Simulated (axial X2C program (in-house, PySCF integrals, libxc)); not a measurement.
**ISe⁻: from the state search to constants**

What are the state, bond length, wavenumber and bond energy of ISe⁻, and what does spin–orbit coupling change?

Method: all-electron X2C, I dyall-acv3z, Se dyall-acv3z; program: an in-house X2C program for linear molecules on PySCF integrals.

All values are calculated.

### Step 1. Input

Input file task.json:

```json
{
 "zs": [
  53,
  34
 ],
 "q": -1,
 "bas": [
  "dyall-acv3z",
  "dyall-acv3z"
 ],
 "levels": [
  "PBE0",
  "HF",
  "r2SCAN"
 ],
 "cc": true,
 "r0": 2.49,
 "thr": -2.0,
 "nmax": 90,
 "npts": 10,
 "nst": 2,
 "ntry": 6
}
```

Keys: zs atomic numbers; q charge; bas basis sets; levels methods (HF also brings MP2); cc coupled cluster on or off; r0 starting distance in Å; thr threshold in hartree for freezing inner shells (an s shell follows its p shell); nmax most natural virtual spinors; npts points asked for on the curve; nst determinants followed; ntry starts of the search.

Run with:

```console
$ python so2c.py task.json out
```

Spin-free means the one-electron spin-free X2C Hamiltonian; two-component (2c) means X2C with spin–orbit coupling and atomic mean-field two-electron Coulomb and Gaunt terms. Basis: I dyall-acv3z contracted to [12s13p9d5f1g], Se dyall-acv3z contracted to [9s10p7d5f1g]; Gaussian nuclei, density fitting. Masses: I 126.904 u, Se 79.917 u.

Notation: σ, π±, δ± give the projection m of an orbital's angular momentum (0, ±1, ±2), α and β its spin, Λ and M_S the sums; ω is the projection of a spinor's total angular momentum and Ω the sum. Logs are in hartree.

The results follow Hamiltonian by Hamiltonian and level by level.

### Step 2. State search with PBE0

PBE0 moves the distance from 2.490 Å to 2.560 Å and compares determinants there.

Spin-free determinants:

| ΔE (eV) | state | open shells |
| --- | --- | --- |
| 0.00 | M_S = 0, Λ = 0 | closed shell |
| 1.35 | M_S = 1, Λ = 1 | beyond closed shells: σα, π+α, π+β, π-α |
| 1.54 | M_S = 0, Λ = 1 | beyond closed shells: σβ, π+α, π+β, π-α |
| 3.49 | M_S = 1, Λ = 0 | beyond closed shells: π+α, π-α |
| 4.13 | M_S = 1, Λ = 0 | beyond closed shells: π+α, π+β, 2 × π-α |
| 4.13 | M_S = 1, Λ = 2 | beyond closed shells: 2 × π+α, π+β, π-α |
| 4.15 | M_S = 0, Λ = 2 | beyond closed shells: π+α, 2 × π+β, π-α |

Two-component determinants:

```csv
ΔE (eV),state,open shells
0.00,Ω = 0,closed shell
1.22,Ω = 2,"excess of +ω over −ω: ω = 1/2, ω = 3/2"
1.40,Ω = 1,"excess of +ω over −ω: ω = -1/2, ω = 3/2"
1.68,Ω = 1,excess of +ω over −ω: 2 × ω = 1/2
3.96,Ω = 3,excess of +ω over −ω: 2 × ω = 3/2
4.28,Ω = 1,"excess of +ω over −ω: ω = -1/2, ω = 3/2"
4.29,Ω = 2,"excess of +ω over −ω: ω = 1/2, ω = 3/2"
```

### Step 3. PBE0, spin-free

State followed: M_S = 0, Λ = 0 (closed shell). The scan is laid around 2.560 Å, a first estimate of the minimum, and this SCF restarts from the orbitals of the search.

The SCF at the reference distance of 2.560 Å:

```text
spin-free X2C-1e  PBE0
basis functions 258  fitting functions 1341  grid points 5805
iter        total energy     max residual
   1      -9545.114570470     9.53e-05
   2      -9545.114570494     7.90e-05
   3      -9545.114570563     2.40e-05
   4      -9545.114570569     8.77e-06
converged
one-electron -13897.24772645  Coulomb 4251.14551120  exact exchange -66.83799751  xc functional -204.66550393  nuclear repulsion 372.49114612
```

Along the bond, energies from the lowest point:

| R (Å) | E (eV) | μ (D) | HOMO (eV) | LUMO (eV) | iterations |
| --- | --- | --- | --- | --- | --- |
| 2.406 | 0.1174 | -2.95 | -0.53 | 2.86 | 25 |
| 2.483 | 0.0207 | -2.99 | -0.63 | 2.67 | 22 |
| 2.560 | 0.0000 | -3.00 | -0.73 | 2.45 | 4 |
| 2.650 | 0.0443 | -2.98 | -0.85 | 2.17 | 22 |
| 2.739 | 0.1391 | -2.93 | -0.96 | 1.88 | 22 |
| 2.854 | 0.3064 | -2.83 | -1.10 | 1.52 | 22 |

Dipoles are positive if Se is the positive end and refer to the centre of mass.

Outer orbitals at the reference distance:

| symmetry | occupied | ε (eV) | atomic character |
| --- | --- | --- | --- |
| σα | yes | -14.80 | 60% I s, 23% Se s, 6% Se p |
| σα | yes | -11.96 | 58% Se s, 23% I s, 9% I p |
| σα | yes | -4.25 | 54% I p, 37% Se p, 5% Se s |
| π+α | yes | -3.26 | 78% I p, 16% Se p, 3% Se d |
| π-α | yes | -3.26 | 78% I p, 16% Se p, 3% Se d |
| π+α | yes | -0.73 | 74% Se p, 13% I p, 8% I d |
| π-α | yes | -0.73 | 74% Se p, 13% I p, 8% I d |
| σα | no | 2.45 | 41% Se p, 34% I p, 11% I d |
| σα | no | 3.81 | 47% I p, 23% Se s, 21% I s |
| σα | no | 3.92 | 52% Se p, 29% I s, 12% I p |
| π-α | no | 4.26 | 83% I p, 14% Se p, 2% I d |

PBE0 fields in the half plane through the axis: z from -2.4 to 4.8 Å across, distance from the axis 0.15 to 2.25 Å upwards; I lies at z = 0 and Se at z = 2.560 Å; the ELF is damped to zero where the density is low.

log10 density (e/bohr³). Ten even steps from ' ' (-4.01 ) to '@' (1.84 ):
```
      ......::::::::::........::::::::::......    
    ....::::::::--::::::::::::::::::::::::....    
  ....::::--------------::::------------::::....  
  ..::::----==========--------========----::::..  
....::----====++++======================----::....
..::::--====++++++++++========++++++++====--::....
..::::--==++++######++++====++++****++++==--::::..
..::----==++**%%@@%%**++====++**%%%%**++==--::::..
```

ELF. Ten even steps from ' ' (0.00 ) to '@' (0.88 ):
```
      ..::==++++==--..      ..--==++++==--..      
    ..::==**######++--..    ::++######**++--..    
    ::==**%%%%@@@@%%++::  ..--##%%@@@@%%**==::    
    ::++##%%@@@@@@@@##==::::++%%@@@@@@@@##++::    
  ..--++##@@@@%%######**----**%%@@@@@@@@##++::    
  ..--++##%%++--::--==**++++****====##%%##==..    
  ..--++##++::**%%**::++##**==..====::++**--..    
  ..::++**====##%%##==--##**::==##**++::++--..    
```

Re = 2.547 Å, ωe = 233.4 cm⁻¹, ωexe = 0.653 cm⁻¹, Be = 0.05301 cm⁻¹, De = 1.61 eV, μ = -3.00 D.

### Step 4. HF, spin-free

The SCF at the reference distance of 2.560 Å:

```text
spin-free X2C-1e  HF
basis functions 258  fitting functions 1341  grid points 5805
iter        total energy     max residual
   1      -9540.963059156     3.51e-01
   2      -9540.994611356     7.09e-03
   3      -9540.995432297     9.05e-03
   4      -9540.995565618     1.94e-03
   5      -9540.995578709     2.88e-04
   6      -9540.995580560     2.09e-04
   7      -9540.995580840     5.89e-05
   8      -9540.995580873     1.84e-05
   9      -9540.995580876     4.61e-06
  10      -9540.995580876     1.27e-06
converged
one-electron -13896.18410750  Coulomb 4250.17210131  exact exchange -267.47472081  xc functional 0.00000000  nuclear repulsion 372.49114612
```

Re = 2.576 Å, ωe = 223.4 cm⁻¹, ωexe = 0.718 cm⁻¹, Be = 0.0518 cm⁻¹, De = 0.130 eV, μ = -2.70 D.

### Step 5. r2SCAN, spin-free

The SCF at the reference distance of 2.560 Å:

```text
spin-free X2C-1e  r2SCAN
basis functions 258  fitting functions 1341  grid points 5805
iter        total energy     max residual
   1      -9545.734610198     2.16e-01
   2      -9545.737585432     5.71e-03
   3      -9545.737827635     1.40e-02
   4      -9545.737842475     1.31e-03
   5      -9545.737855102     2.32e-03
   6      -9545.737855604     3.95e-04
   7      -9545.737856150     5.05e-04
   8      -9545.737856195     1.94e-04
   9      -9545.737856208     4.36e-05
  10      -9545.737856209     3.92e-05
  11      -9545.737856209     1.60e-06
converged
one-electron -13896.87445474  Coulomb 4250.77759883  exact exchange 0.00000000  xc functional -272.13214642  nuclear repulsion 372.49114612
```

Re = 2.558 Å, ωe = 228.4 cm⁻¹, ωexe = 0.647 cm⁻¹, Be = 0.05254 cm⁻¹, De = 1.61 eV, μ = -3.12 D.

### Step 6. Correlated methods, spin-free

Correlated methods: 14 electrons correlated (frozen shells, counted by type: I 4 s, 3 p, 2 d; Se 3 s, 2 p, 1 d), 324 virtual spinors in MP2, 90 natural virtuals in coupled cluster.

Output of the correlated part at 2.560 Å:

```text
correlated 14  virtual 324  natural virtual 90  E(MP2) -0.306971719  MP2 remainder -0.018760629
iter   CCSD correlation   residual
   1     -0.306780782   1.18e-01
   2     -0.314952900   4.02e-02
   3     -0.315851727   1.25e-02
   4     -0.315886039   4.41e-03
   5     -0.315899439   1.28e-03
   6     -0.315898724   4.31e-04
   7     -0.315899072   1.19e-04
   8     -0.315899890   3.49e-05
   9     -0.315899528   1.14e-05
  10     -0.315899526   3.58e-06
(T) -0.014317724  T1 0.0150  D1 0.0287  max T2 0.106
```

T1 in the output is the amplitude norm over the root of the electron number; divide by √2 for the Lee–Taylor value.

MP2: Re = 2.547 Å, ωe = 240.9 cm⁻¹, Be = 0.053 cm⁻¹, De = 1.50 eV.

CCSD: Re = 2.576 Å, ωe = 224.8 cm⁻¹, ωexe = 0.624 cm⁻¹, Be = 0.05179 cm⁻¹, De = 1.37 eV. T1 at Re = 0.011 (Lee–Taylor, the printed value over √2).

CCSD(T): Re = 2.582 Å, ωe = 221.7 cm⁻¹, ωexe = 0.61 cm⁻¹, Be = 0.05159 cm⁻¹, De = 1.46 eV. T1 at Re = 0.011 (Lee–Taylor, the printed value over √2).

### Step 7. A higher determinant, spin-free

State: M_S = 1, Λ = 1 (beyond closed shells: σα, π+α, π+β, π-α).

Output at the reference distance:

```text
spin-free X2C-1e  PBE0
basis functions 258  fitting functions 1341  grid points 5805
iter        total energy     max residual
   1      -9545.064822141     2.81e-05
   2      -9545.064822144     2.76e-05
   3      -9545.064822148     2.65e-06
converged
one-electron -13896.97290704  Coulomb 4250.92105075  exact exchange -66.83908149  xc functional -204.66503050  nuclear repulsion 372.49114612
```

| R (Å) | E above the lowest PBE0 point (eV) |
| --- | --- |
| 2.406 | 1.914 |
| 2.483 | 1.599 |
| 2.560 | 1.354 |
| 2.650 | 1.143 |
| 2.739 | 0.997 |
| 2.854 | 0.882 |

No constants are quoted: the lowest point is the long end of the scan.

### Step 8. The spin-free curves together

Energy (eV) of the followed determinant, spin-free, from each level's lowest point:

| R (Å) | PBE0 | HF | MP2 | CCSD | CCSD(T) | r2SCAN |
| --- | --- | --- | --- | --- | --- | --- |
| 2.406 | 0.117 | 0.166 | 0.125 | 0.167 | 0.173 | 0.134 |
| 2.483 | 0.021 | 0.043 | 0.022 | 0.044 | 0.047 | 0.029 |
| 2.560 | 0.000 | 0.000 | 0.000 | 0.000 | 0.000 | 0.000 |
| 2.650 | 0.044 | 0.021 | 0.047 | 0.021 | 0.017 | 0.035 |
| 2.739 | 0.139 | 0.094 | 0.149 | 0.096 | 0.087 | 0.121 |
| 2.854 | 0.306 | 0.234 | 0.332 | 0.242 | 0.228 | 0.277 |

### Step 9. PBE0, 2c

State followed: Ω = 0 (closed shell). The scan is laid around 2.560 Å, a first estimate of the minimum, and this SCF restarts from the orbitals of the search.

The SCF at the reference distance of 2.560 Å:

```text
two-component X2C + atomic mean field  PBE0
basis functions 258  fitting functions 1341  grid points 5805
iter        total energy     max residual
   1      -9541.318194323     8.24e-05
   2      -9541.318194332     1.35e-05
converged
one-electron -13886.26370725  Coulomb 4249.03764581  exact exchange -66.80136496  xc functional -204.55899157  nuclear repulsion 372.49114612  atomic mean-field constant -5.22292248
```

Along the bond, energies from the lowest point:

| R (Å) | E (eV) | μ (D) | HOMO (eV) | LUMO (eV) | iterations |
| --- | --- | --- | --- | --- | --- |
| 2.406 | 0.1254 | -2.97 | -0.36 | 2.87 | 25 |
| 2.483 | 0.0249 | -3.01 | -0.47 | 2.69 | 26 |
| 2.560 | 0.0000 | -3.03 | -0.57 | 2.46 | 2 |
| 2.650 | 0.0391 | -3.02 | -0.69 | 2.18 | 26 |
| 2.739 | 0.1279 | -2.97 | -0.80 | 1.90 | 25 |
| 2.854 | 0.2863 | -2.86 | -0.95 | 1.54 | 27 |

Dipoles are positive if Se is the positive end and refer to the centre of mass.

Outer spinors at the reference distance:

| ω | occupied | ε (eV) | atomic character | λ mixture |
| --- | --- | --- | --- | --- |
| 1/2 | yes | -14.81 | 60% I s, 23% Se s, 6% Se p | 100% σ |
| 1/2 | yes | -11.96 | 59% Se s, 23% I s, 9% I p | 100% σ |
| 1/2 | yes | -4.40 | 60% I p, 31% Se p, 4% Se s | 86% σ, 14% π |
| 1/2 | yes | -3.46 | 74% I p, 21% Se p, 3% Se d | 86% π, 14% σ |
| 3/2 | yes | -2.99 | 76% I p, 18% Se p, 3% Se d | 100% π |
| 1/2 | yes | -0.86 | 76% Se p, 12% I p, 8% I d | 99% π, 1% σ |
| 3/2 | yes | -0.57 | 72% Se p, 15% I p, 8% I d | 100% π |
| 1/2 | no | 2.46 | 41% Se p, 34% I p, 11% I d | 100% σ |
| 1/2 | no | 3.81 | 44% I p, 25% I s, 23% Se s | 99% σ, 1% π |
| 1/2 | no | 3.96 | 53% Se p, 23% I s, 17% I p | 98% σ, 2% π |
| 1/2 | no | 4.24 | 83% I p, 14% Se p, 2% I d | 98% π, 2% σ |

PBE0 fields in the half plane through the axis: z from -2.4 to 4.8 Å across, distance from the axis 0.15 to 2.25 Å upwards; I lies at z = 0 and Se at z = 2.560 Å; the ELF is damped to zero where the density is low.

log10 density (e/bohr³). Ten even steps from '0' (-4.01 ) to '9' (1.84 ):
```
0001112222211112222111100
0011222232222222222221100
0112233333332233333322110
0122334444433334444332210
1123344554444444444433211
1223445555544445555443211
1223455777554455665543221
1233456898654456886543221
```

ELF. Ten even steps from '0' (0.00 ) to '9' (0.88 ):
```
0001245543100013455431000
0012467775300025777653100
0024688998520137899864200
0025789999742258999975200
0135799877763368999975200
0135785323465566447874100
0135752686257641442563100
0125644787437624765253100
```

Re = 2.552 Å, ωe = 230.0 cm⁻¹, ωexe = 0.697 cm⁻¹, Be = 0.05277 cm⁻¹, De = 1.57 eV, μ = -3.03 D.

### Step 10. HF, 2c

The SCF at the reference distance of 2.560 Å:

```text
two-component X2C + atomic mean field  HF
basis functions 258  fitting functions 1341  grid points 5805
iter        total energy     max residual
   1      -9537.163297652     4.10e-01
   2      -9537.194847043     6.96e-03
   3      -9537.195680257     1.07e-02
   4      -9537.195818573     1.98e-03
   5      -9537.195833226     3.83e-04
   6      -9537.195835689     2.97e-04
   7      -9537.195836111     7.17e-05
   8      -9537.195836197     3.11e-05
   9      -9537.195836225     2.71e-05
  10      -9537.195836242     7.60e-06
  11      -9537.195836246     3.98e-06
  12      -9537.195836246     1.70e-06
converged
one-electron -13885.19311074  Coulomb 4248.05699652  exact exchange -267.32794567  xc functional 0.00000000  nuclear repulsion 372.49114612  atomic mean-field constant -5.22292248
```

Re = 2.581 Å, ωe = 220.2 cm⁻¹, ωexe = 0.789 cm⁻¹, Be = 0.05159 cm⁻¹, De = 0.071 eV, μ = -2.72 D.

### Step 11. r2SCAN, 2c

The SCF at the reference distance of 2.560 Å:

```text
two-component X2C + atomic mean field  r2SCAN
basis functions 258  fitting functions 1341  grid points 5805
iter        total energy     max residual
   1      -9541.929939666     2.19e-01
   2      -9541.933003732     5.36e-03
   3      -9541.933244856     1.38e-02
   4      -9541.933259058     1.31e-03
   5      -9541.933272087     2.26e-03
   6      -9541.933272544     3.80e-04
   7      -9541.933273111     4.87e-04
   8      -9541.933273152     1.88e-04
   9      -9541.933273164     4.40e-05
  10      -9541.933273165     3.82e-05
  11      -9541.933273166     2.00e-06
converged
one-electron -13885.88592621  Coulomb 4248.66514453  exact exchange 0.00000000  xc functional -271.98071513  nuclear repulsion 372.49114612  atomic mean-field constant -5.22292248
```

Re = 2.563 Å, ωe = 225.1 cm⁻¹, ωexe = 0.678 cm⁻¹, Be = 0.05231 cm⁻¹, De = 1.62 eV, μ = -3.15 D.

### Step 12. MP2 and beyond, 2c

Correlated methods: 14 electrons correlated (frozen shells, counted by type: I 4 s, 3 p, 2 d; Se 3 s, 2 p, 1 d), 324 virtual spinors in MP2, 90 natural virtuals in coupled cluster.

Output of the correlated part at 2.560 Å:

```text
correlated 14  virtual 324  natural virtual 90  E(MP2) -0.306473908  MP2 remainder -0.018765645
iter   CCSD correlation   residual
   1     -0.306242050   1.18e-01
   2     -0.314389904   4.02e-02
   3     -0.315279385   1.25e-02
   4     -0.315313862   4.50e-03
   5     -0.315327829   1.44e-03
   6     -0.315327258   6.39e-04
   7     -0.315328083   3.53e-04
   8     -0.315330046   2.20e-04
   9     -0.315328247   1.14e-04
  10     -0.315328812   4.35e-05
  11     -0.315328681   1.49e-05
  12     -0.315328832   6.49e-06
  13     -0.315328823   2.79e-06
(T) -0.014241694  T1 0.0150  D1 0.0290  max T2 0.060
```

MP2: Re = 2.551 Å, ωe = 238.5 cm⁻¹, Be = 0.05282 cm⁻¹, De = 1.39 eV.

CCSD: Re = 2.581 Å, ωe = 221.8 cm⁻¹, ωexe = 0.637 cm⁻¹, Be = 0.05161 cm⁻¹, De = 1.26 eV. T1 at Re = 0.011 (Lee–Taylor, the printed value over √2).

CCSD(T): Re = 2.587 Å, ωe = 218.9 cm⁻¹, ωexe = 0.64 cm⁻¹, Be = 0.05138 cm⁻¹, De = 1.35 eV. T1 at Re = 0.011 (Lee–Taylor, the printed value over √2).

### Step 13. A higher determinant, 2c

State: Ω = 2 (excess of +ω over −ω: ω = 1/2, ω = 3/2).

Output at the reference distance:

```text
two-component X2C + atomic mean field  PBE0
basis functions 258  fitting functions 1341  grid points 5805
iter        total energy     max residual
   1      -9541.273516242     2.91e-05
   2      -9541.273516248     2.00e-05
converged
one-electron -13886.00236606  Coulomb 4248.82115470  exact exchange -66.80208686  xc functional -204.55844167  nuclear repulsion 372.49114612  atomic mean-field constant -5.22292248
```

| R (Å) | E above the lowest PBE0 point (eV) |
| --- | --- |
| 2.406 | 1.769 |
| 2.483 | 1.457 |
| 2.560 | 1.216 |
| 2.650 | 1.008 |
| 2.739 | 0.865 |
| 2.854 | 0.753 |

No constants are quoted: the lowest point is the long end of the scan.

### Step 14. The 2c curves together

Energy (eV) of the followed determinant, 2c, from each level's lowest point:

| R (Å) | PBE0 | HF | MP2 | CCSD | CCSD(T) | r2SCAN |
| --- | --- | --- | --- | --- | --- | --- |
| 2.406 | 0.125 | 0.173 | 0.132 | 0.173 | 0.180 | 0.142 |
| 2.483 | 0.025 | 0.047 | 0.026 | 0.047 | 0.050 | 0.033 |
| 2.560 | 0.000 | 0.000 | 0.000 | 0.000 | 0.000 | 0.000 |
| 2.650 | 0.039 | 0.016 | 0.043 | 0.017 | 0.012 | 0.030 |
| 2.739 | 0.128 | 0.084 | 0.141 | 0.087 | 0.078 | 0.110 |
| 2.854 | 0.286 | 0.216 | 0.318 | 0.227 | 0.212 | 0.260 |

Time for the job: 4.6 min (1 thread of Arm Neoverse V1, shared host); peak memory 1 GiB.

### Step 15. Constants

Lowest determinant that the search found at its distance, spin-free: M_S = 0, Λ = 0 (closed shell).

Lowest determinant that the search found at its distance, 2c: Ω = 0 (closed shell).

```tsv
Hamiltonian	level	Re (Å)	ωe (cm⁻¹)	De (eV)	μ (D)
spin-free	PBE0	2.547	233.4	1.61	-3.00
spin-free	HF	2.576	223.4	0.130	-2.70
spin-free	MP2	2.547	240.9	1.50	n/a
spin-free	CCSD	2.576	224.8	1.37	n/a
spin-free	CCSD(T)	2.582	221.7	1.46	n/a
spin-free	r2SCAN	2.558	228.4	1.61	-3.12
2c	PBE0	2.552	230.0	1.57	-3.03
2c	HF	2.581	220.2	0.071	-2.72
2c	MP2	2.551	238.5	1.39	n/a
2c	CCSD	2.581	221.8	1.26	n/a
2c	CCSD(T)	2.587	218.9	1.35	n/a
2c	r2SCAN	2.563	225.1	1.62	-3.15
```

Dipoles are positive if Se is the positive end and refer to the centre of mass.

Time per point (s) on 1 thread of Arm Neoverse V1, shared host (2c runs; CCSD comes with the CCSD(T) run); the times are rough: PBE0 2.1, HF 1.6, MP2 2.4, CCSD(T) 8, r2SCAN 1.9.

What this shows: At CCSD(T), going from spin-free to two-component changes Re by +5 mÅ, ωe by -1.3 %; the spin-free picture holds up (part of it comes from the scalar share of the two-electron terms). De moves by -0.11 eV; both De rest on single-determinant atoms, which can miss part of an open shell's spin–orbit lowering.

De refers to I- + Se, each in the lowest determinant found, which need not be this curve's own limit. Each curve is one determinant whose occupation by symmetry is held fixed; it was picked as the lowest of a PBE0 search that is not exhaustive. Closed shells are restricted here (equal orbitals for both partners), which fails at long range if the bond breaks into open shells. De is counted from the lowest determinant-based energies of the atoms at the same level, without counterpoise correction. CCSD and (T) use frozen natural virtuals with an MP2 correction for the truncation. The meta-GGAs lack a current-density term, which matters for open shells with orbital currents, atoms included.

Time and hardware: 13 timed runs behind this (inputs of 2 atoms) took 4.6 to 71 s of wall time each (median 12 s), on one thread of Arm Neoverse V1. The machines were shared with other jobs, which can slow a run.
